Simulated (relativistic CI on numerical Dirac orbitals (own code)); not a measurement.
# Pm⁴¹⁺: one ion under different settings

How much do the settings matter for Pm⁴¹⁺? One ion, several inputs.

The numbers are computed with relativistic CI on numerical Dirac orbitals (own code) version 3 (Dirac-Coulomb-Breit CI, KLI orbitals optimised for each configuration, model QED (radiative potential, 1s self-energy scaled to tabulated hydrogen-like ionisation energies), numerical settings as typed), except any that are marked as measured or tabulated.

## (1) What is computed

* ion: Pm⁴¹⁺ (Pm XLII)
* nuclear charge: 61
* electrons: 20
* isotope: A = 145

## (2) Usual settings

Settings of the run:

```ini
atom Pm  Z=61  charge=41  electrons=20
nucleus A=145  rms_radius_fm=4.9620
hamiltonian dirac-coulomb  breit=on  qed=on  c_scale=1
orbitals kli  potential=per-configuration
slater_scale 1
correlation none
mixing on
grid step=0.0125 r_max=3
scf mixing=0.4 start=green max_iterations=150 tolerance=2e-08 node_fill=0.05
configurations
  [Ar] 3d2
end
```

Run with:

```console
> python run_levels.py task.json out
```

The settings of every run stand in task.json; they run in order.

Results of the run (chosen fields of its result record, rounded):

```text
{
  "status": "converged",
  "levels [i, E_cm, J2, conf, term, w_term, w_jj]": [
    [0, 0, 4, "3d2", "3F", 0.783, 0.9833],
    [1, 143982.15, 0, "3d2", "3P", 0.7768, 0.9633],
    [2, 220012.7, 6, "3d2", "3F", 1, 1],
    [3, 291513.45, 4, "3d2", "3P", 0.4785, 0.9806],
    [4, 303596.81, 8, "3d2", "1G", 0.5529, 0.9295],
    [5, 319702.71, 2, "3d2", "3P", 1, 1],
    [6, 500268.63, 8, "3d2", "3F", 0.5529, 0.9295],
    [7, 547298.81, 4, "3d2", "3P", 0.4988, 0.9955],
    [8, 714829.33, 0, "3d2", "1S", 0.7768, 0.9633]
  ],
  "total_energy [Ha]": -8633.7745892,
  "n_levels_all": 9,
  "overlap": 3.81212e-12,
  "scf_iterations": [9],
  "orbital_energies [Ha]": {"1s": -1740.02, "2s": -354.524, "2p1/2": -341.108, "2p3/2": -320.234, "3s": -132.561, "3p1/2": -127.301, "3p3/2": -122.329, "3d3/2": -114.328, "3d5/2": -113.159},
  "configurations [conf, odd, states, E_av_Ha, breit_Ha, qed_Ha]": [
    ["3d2", 0, 45, -8646.191812, 8.047, 5.868]
  ],
  "scf_steps of the first configuration [iteration, E_Ha, residual, outer_eigenvalue_Ha]": [
    [1, -8585.678999, 5.22, -161.6],
    [2, -8626.209218, 3.03, -139.6],
    [3, -8646.16189, 0.0933, -113.1],
    [4, -8646.18746, 0.0425, -113.5],
    [5, -8646.191791, 0.000799, -113.2],
    [6, -8646.191807, 0.000223, -113.2],
    [7, -8646.191812, 8.3e-07, -113.2],
    [8, -8646.191812, 2.61e-07, -113.2],
    [9, -8646.191812, 4.08e-09, -113.2]
  ]
}
```

Run time: 0.049 s. Hardware: 1 thread of Neoverse-V1, shared host.

## (3) Node fill 0.2, iteration limit 20

Settings: those of step 2 with these lines changed.

```diff
@@ -8,3 +8,3 @@
 grid step=0.0125 r_max=3
-scf mixing=0.4 start=green max_iterations=150 tolerance=2e-08 node_fill=0.05
+scf mixing=0.4 start=green max_iterations=20 tolerance=2e-08 node_fill=0.2
 configurations
```

Main fields:

```text
{
  "status": "converged",
  "levels [i, E_cm, J2, conf, term, w_term]": [
    [0, 0, 4, "3d2", "3F", 0.7828],
    [1, 143802.23, 0, "3d2", "3P", 0.7765],
    [2, 220237.63, 6, "3d2", "3F", 1],
    [3, 291633.9, 4, "3d2", "3P", 0.4786],
    [4, 303756.12, 8, "3d2", "1G", 0.5535],
    [5, 319778.32, 2, "3d2", "3P", 1],
    [6, 500613.4, 8, "3d2", "3F", 0.5535],
    [7, 547606.01, 4, "3d2", "3P", 0.4987],
    "... 1 more rows left out ..."
  ],
  "total_energy [Ha]": -8633.7854208,
  "n_levels_all": 9,
  "overlap": 3.64712e-12,
  "scf_iterations": [10],
  "orbital_energies [Ha]": {"1s": -1738.86, "2s": -354.065, "2p1/2": -340.572, "2p3/2": -319.737, "3s": -132.489, "3p1/2": -127.205, "3p3/2": -122.247, "3d3/2": -114.209, "3d5/2": -113.045},
  "configurations [conf, odd, states, E_av_Ha, breit_Ha, qed_Ha]": [
    ["3d2", 0, 45, -8646.190652, 8.037, 5.866]
  ],
  "scf_steps of the first configuration [iteration, E_Ha, residual, outer_eigenvalue_Ha]": [
    [1, -8585.678999, 5.24, -161.6],
    [2, -8626.391293, 3.04, -139.6],
    [3, -8646.14192, 0.0942, -113],
    [4, -8646.192342, 0.0309, -113.4],
    [5, -8646.190698, 0.000487, -113],
    [6, -8646.190669, 0.000194, -113],
    [7, -8646.190653, 1.24e-06, -113],
    [8, -8646.190652, 4.23e-07, -113],
    [9, -8646.190652, 3.4e-08, -113],
    [10, -8646.190652, 1.99e-10, -113]
  ]
}
```

It took 0.051 s on 1 thread of Neoverse-V1, shared host.

## (4) Iteration limit 20, potential mixing 0.9, QED terms off

Settings of the run:

```ini
atom Pm  Z=61  charge=41  electrons=20
nucleus A=145  rms_radius_fm=4.9620
hamiltonian dirac-coulomb  breit=on  qed=off  c_scale=1
orbitals kli  potential=per-configuration
slater_scale 1
correlation none
mixing on
grid step=0.0125 r_max=3
scf mixing=0.9 start=green max_iterations=20 tolerance=2e-08 node_fill=0.05
configurations
  [Ar] 3d2
end
```

Main fields:

```text
{
  "status": "converged",
  "levels [i, E_cm, J2, conf, term, w_term]": [
    [0, 0, 4, "3d2", "3F", 0.7832],
    [1, 143945.54, 0, "3d2", "3P", 0.7772],
    [2, 219367.69, 6, "3d2", "3F", 1],
    [3, 290876.75, 4, "3d2", "3P", 0.4784],
    [4, 302905.35, 8, "3d2", "1G", 0.552],
    [5, 319057.7, 2, "3d2", "3P", 1],
    [6, 499013.4, 8, "3d2", "3F", 0.552],
    [7, 546000.49, 4, "3d2", "3P", 0.4989],
    "... 1 more rows left out ..."
  ],
  "total_energy [Ha]": -8639.6388129,
  "n_levels_all": 9,
  "overlap": 3.81321e-12,
  "scf_iterations": [7],
  "orbital_energies [Ha]": {"1s": -1740.02, "2s": -354.524, "2p1/2": -341.108, "2p3/2": -320.234, "3s": -132.561, "3p1/2": -127.301, "3p3/2": -122.329, "3d3/2": -114.328, "3d5/2": -113.159},
  "configurations [conf, odd, states, E_av_Ha, breit_Ha, qed_Ha]": [
    ["3d2", 0, 45, -8646.191812, 8.047, 0]
  ],
  "scf_steps of the first configuration [iteration, E_Ha, residual, outer_eigenvalue_Ha]": [
    [1, -8585.678999, 5.22, -161.6],
    [2, -8646.188148, 0.131, -114.7],
    [3, -8646.191884, 0.00894, -113.3],
    [4, -8646.191811, 3.05e-05, -113.2],
    [5, -8646.191812, 1.11e-06, -113.2],
    [6, -8646.191812, 3.47e-08, -113.2],
    [7, -8646.191812, 6.06e-10, -113.2]
  ]
}
```

It took 0.023 s on 1 thread of Neoverse-V1, shared host.

## (5) QED terms off

Settings: those of step 4 with these lines changed.

```diff
@@ -8,3 +8,3 @@
 grid step=0.0125 r_max=3
-scf mixing=0.9 start=green max_iterations=20 tolerance=2e-08 node_fill=0.05
+scf mixing=0.4 start=green max_iterations=150 tolerance=2e-08 node_fill=0.05
 configurations
```

Main fields:

```text
{
  "status": "converged",
  "levels [i, E_cm, J2, conf, term, w_term]": [
    [0, 0, 4, "3d2", "3F", 0.7832],
    [1, 143945.54, 0, "3d2", "3P", 0.7772],
    [2, 219367.69, 6, "3d2", "3F", 1],
    [3, 290876.75, 4, "3d2", "3P", 0.4784],
    [4, 302905.35, 8, "3d2", "1G", 0.552],
    [5, 319057.7, 2, "3d2", "3P", 1],
    [6, 499013.4, 8, "3d2", "3F", 0.552],
    [7, 546000.49, 4, "3d2", "3P", 0.4989],
    "... 1 more rows left out ..."
  ],
  "total_energy [Ha]": -8639.6388129,
  "n_levels_all": 9,
  "overlap": 3.81212e-12,
  "scf_iterations": [9],
  "orbital_energies [Ha]": {"1s": -1740.02, "2s": -354.524, "2p1/2": -341.108, "2p3/2": -320.234, "3s": -132.561, "3p1/2": -127.301, "3p3/2": -122.329, "3d3/2": -114.328, "3d5/2": -113.159},
  "configurations [conf, odd, states, E_av_Ha, breit_Ha, qed_Ha]": [
    ["3d2", 0, 45, -8646.191812, 8.047, 0]
  ],
  "scf_steps of the first configuration [iteration, E_Ha, residual, outer_eigenvalue_Ha]": [
    [1, -8585.678999, 5.22, -161.6],
    [2, -8626.209218, 3.03, -139.6],
    [3, -8646.16189, 0.0933, -113.1],
    [4, -8646.18746, 0.0425, -113.5],
    [5, -8646.191791, 0.000799, -113.2],
    [6, -8646.191807, 0.000223, -113.2],
    [7, -8646.191812, 8.3e-07, -113.2],
    [8, -8646.191812, 2.61e-07, -113.2],
    [9, -8646.191812, 4.08e-09, -113.2]
  ]
}
```

It took 0.026 s on 1 thread of Neoverse-V1, shared host.

## (6) Nuclear radius 6.4506

Settings of the run:

```ini
atom Pm  Z=61  charge=41  electrons=20
nucleus A=145  rms_radius_fm=6.4506
hamiltonian dirac-coulomb  breit=on  qed=on  c_scale=1
orbitals kli  potential=per-configuration
slater_scale 1
correlation none
mixing on
grid step=0.0125 r_max=3
scf mixing=0.4 start=green max_iterations=150 tolerance=2e-08 node_fill=0.05
configurations
  [Ar] 3d2
end
```

Main fields:

```text
{
  "status": "converged",
  "levels [i, E_cm, J2, conf, term, w_term]": [
    [0, 0, 4, "3d2", "3F", 0.783],
    [1, 143982.47, 0, "3d2", "3P", 0.7768],
    [2, 220014.36, 6, "3d2", "3F", 1],
    [3, 291515.21, 4, "3d2", "3P", 0.4785],
    [4, 303598.69, 8, "3d2", "1G", 0.5529],
    [5, 319704.55, 2, "3d2", "3P", 1],
    [6, 500271.98, 8, "3d2", "3F", 0.5529],
    [7, 547302.33, 4, "3d2", "3P", 0.4988],
    "... 1 more rows left out ..."
  ],
  "total_energy [Ha]": -8633.4286516,
  "n_levels_all": 9,
  "overlap": 3.81559e-12,
  "scf_iterations": [9],
  "orbital_energies [Ha]": {"1s": -1739.87, "2s": -354.505, "2p1/2": -341.108, "2p3/2": -320.235, "3s": -132.556, "3p1/2": -127.302, "3p3/2": -122.329, "3d3/2": -114.329, "3d5/2": -113.159},
  "configurations [conf, odd, states, E_av_Ha, breit_Ha, qed_Ha]": [
    ["3d2", 0, 45, -8645.839241, 8.046, 5.862]
  ],
  "scf_steps of the first configuration [iteration, E_Ha, residual, outer_eigenvalue_Ha]": [
    [1, -8585.328014, 5.22, -161.6],
    [2, -8625.857168, 3.03, -139.6],
    [3, -8645.809319, 0.0933, -113.1],
    [4, -8645.834889, 0.0425, -113.5],
    [5, -8645.83922, 0.000799, -113.2],
    [6, -8645.839236, 0.000223, -113.2],
    [7, -8645.839241, 8.3e-07, -113.2],
    [8, -8645.839241, 2.61e-07, -113.2],
    [9, -8645.839241, 4.07e-09, -113.2]
  ]
}
```

Run time: 0.05 s. Hardware: 1 thread of Neoverse-V1, shared host.

The changed nuclear radius is not that of the isotope named.

## (7) Potential mixing 2.5

Settings of the run:

```ini
atom Pm  Z=61  charge=41  electrons=20
nucleus A=145  rms_radius_fm=4.9620
hamiltonian dirac-coulomb  breit=on  qed=on  c_scale=1
orbitals kli  potential=per-configuration
slater_scale 1
correlation none
mixing on
grid step=0.0125 r_max=3
scf mixing=2.5 start=green max_iterations=54 tolerance=2e-08 node_fill=0.05
configurations
  [Ar] 3d2
end
```

Main fields:

```text
{
  "status": "converged",
  "levels [i, E_cm, J2, conf, term, w_term]": [
    [0, 0, 4, "3d2", "3F", 0.783],
    [1, 143982.15, 0, "3d2", "3P", 0.7768],
    [2, 220012.7, 6, "3d2", "3F", 1],
    [3, 291513.45, 4, "3d2", "3P", 0.4785],
    [4, 303596.81, 8, "3d2", "1G", 0.5529],
    [5, 319702.71, 2, "3d2", "3P", 1],
    [6, 500268.63, 8, "3d2", "3F", 0.5529],
    [7, 547298.81, 4, "3d2", "3P", 0.4988],
    "... 1 more rows left out ..."
  ],
  "total_energy [Ha]": -8633.7745892,
  "n_levels_all": 9,
  "overlap": 3.81335e-12,
  "scf_iterations": [10],
  "orbital_energies [Ha]": {"1s": -1740.02, "2s": -354.524, "2p1/2": -341.108, "2p3/2": -320.234, "3s": -132.561, "3p1/2": -127.301, "3p3/2": -122.329, "3d3/2": -114.328, "3d5/2": -113.159},
  "configurations [conf, odd, states, E_av_Ha, breit_Ha, qed_Ha]": [
    ["3d2", 0, 45, -8646.191812, 8.047, 5.868]
  ],
  "scf_steps of the first configuration [iteration, E_Ha, residual, outer_eigenvalue_Ha]": [
    [1, -8585.678999, 5.22, -161.6],
    [2, -8355.811966, 12.1, -59.8],
    [3, -8645.926812, 0.263, -114.8],
    [4, -8646.168369, 0.0996, -113.9],
    [5, -8646.191605, 0.00881, -113.2],
    [6, -8646.19181, 0.000185, -113.2],
    [7, -8646.19181, 0.000145, -113.2],
    [8, -8646.191812, 3.05e-06, -113.2],
    [9, -8646.191812, 2.13e-06, -113.2],
    [10, -8646.191812, 1.23e-08, -113.2]
  ]
}
```

Run time: 0.053 s. Hardware: 1 thread of Neoverse-V1, shared host.

An extreme setting, but here it did no harm: energy and levels are those of the usual run.

## (8) Comparison

| setting | total energy less usual (Ha) | largest shift of a level among the lowest eight of both runs, same label and place (cm⁻¹) | SCF iterations | time | lowest level | kind of change |
| --- | --- | --- | --- | --- | --- | --- |
| usual | 0 | 0 | 9 | 0.049 s | 3d2 [3d3/2^2] J=2 | - |
| node fill 0.2, iteration limit 20 | -0.0108 | 345 | 10 | 0.051 s | 3d2 [3d3/2^2] J=2 | numerical |
| iteration limit 20, potential mixing 0.9, QED terms off | -5.86 | 1300 | 7 | 0.023 s | 3d2 [3d3/2^2] J=2 | model term |
| QED terms off | -5.86 | 1300 | 9 | 0.026 s | 3d2 [3d3/2^2] J=2 | model term |
| nuclear radius 6.4506 | 0.346 | 3.52 | 9 | 0.05 s | 3d2 [3d3/2^2] J=2 | unphysical constant |
| potential mixing 2.5 | 0 | 0 | 10 | 0.053 s | 3d2 [3d3/2^2] J=2 | extreme, harmless here |

## (9) Results

| quantity | value |
| --- | --- |
| lowest level, usual settings | 3d2 [3d3/2^2] J=2 |
| total energy | -8633.7746 Ha |
| first excitation | 143982 cm⁻¹ |

In words: Among the runs whose levels can be followed, they move most under «QED terms off» (model term), by up to 1300 cm⁻¹. No visible change in the result comes from «potential mixing 2.5». Only the listed configurations are in the model.
